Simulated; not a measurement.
# MoI3 (ReO3 type): response to moved atoms and strain

Computed with an electronic-structure code (DFT PBEsol, scalar-relativistic, plane waves, PAW, unless a step's input says otherwise).

## (1) The starting structure

The structure is cubic, space group Pm-3m (No. 221). Conventional cell: a = 5.532 Å, b = 5.532 Å, c = 5.532 Å, α = 90.00°, β = 90.00°, γ = 90.00°. Mo (site symmetry m-3m) is surrounded by 6 I at 2.77 Å. Around I (site symmetry 4/mmm) lie 2 Mo at 2.77 Å.

As a file:

```cif
data_structure
_symmetry_space_group_name_H-M 'P 1'
_symmetry_Int_Tables_number 1
_cell_length_a 5.5319
_cell_length_b 5.5319
_cell_length_c 5.5319
_cell_angle_alpha 90.000
_cell_angle_beta 90.000
_cell_angle_gamma 90.000
_cell_volume 169.29
loop_
_atom_site_label
_atom_site_type_symbol
_atom_site_fract_x
_atom_site_fract_y
_atom_site_fract_z
_atom_site_occupancy
Mo1 Mo 0.00000 0.00000 0.00000 1
I1 I 0.50000 0.00000 0.00000 1
I2 I 0.00000 0.00000 0.50000 1
I3 I 0.00000 0.50000 0.00000 1
```

This cell comes from an earlier session at PBEsol: 42.321 Å³/atom at 0.02 GPa, on a 6×6×6 mesh.

The changes: atom 4 (I) moved 0.05 Å along x; strain e1 = -0.01, atoms carried along.

## (2) Atom 4 (I) moved 0.05 Å along x

File input.yaml:

```yaml
crystal:
  lattice:
    - [5.5318832682, 0.0, 0.0]
    - [0.0, 5.5318832682, 0.0]
    - [0.0, 0.0, 5.5318832682]
  atoms:
    - { symbol: Mo, position: [0.0, 0.0, 0.0], spin: 2.26 }
    - { symbol: I, position: [0.5, 0.0, 0.0] }
    - { symbol: I, position: [0.0, 0.0, 0.5] }
    - { symbol: I, position: [0.0090385132, 0.5, 0.0] }
basis:
  ecutwfc: 420
  ecutrho_ratio: 4
kpoints:
  mp_grid: { grid: [6, 6, 6] }
hamiltonian:
  xc: pbesol
scf:
  occupations: { method: gaussian, width: 0.05 }
  lower_state_search: "off"
output:
  forces: true
  stress: true
  eigenvalues: true
  populations: true
magnetization:
  spin_polarized: true
checkpoint:
  read: start.run
  write: ck
  compress: false
  write_wavefunctions: false
  write_every: 100000
```

start.run holds the converged state of the cell before the atoms were moved.

Q: Estimate wall time and peak memory on 4 threads of an Arm CPU, shared host.

About 59 s, with a peak of 0.86 GiB.
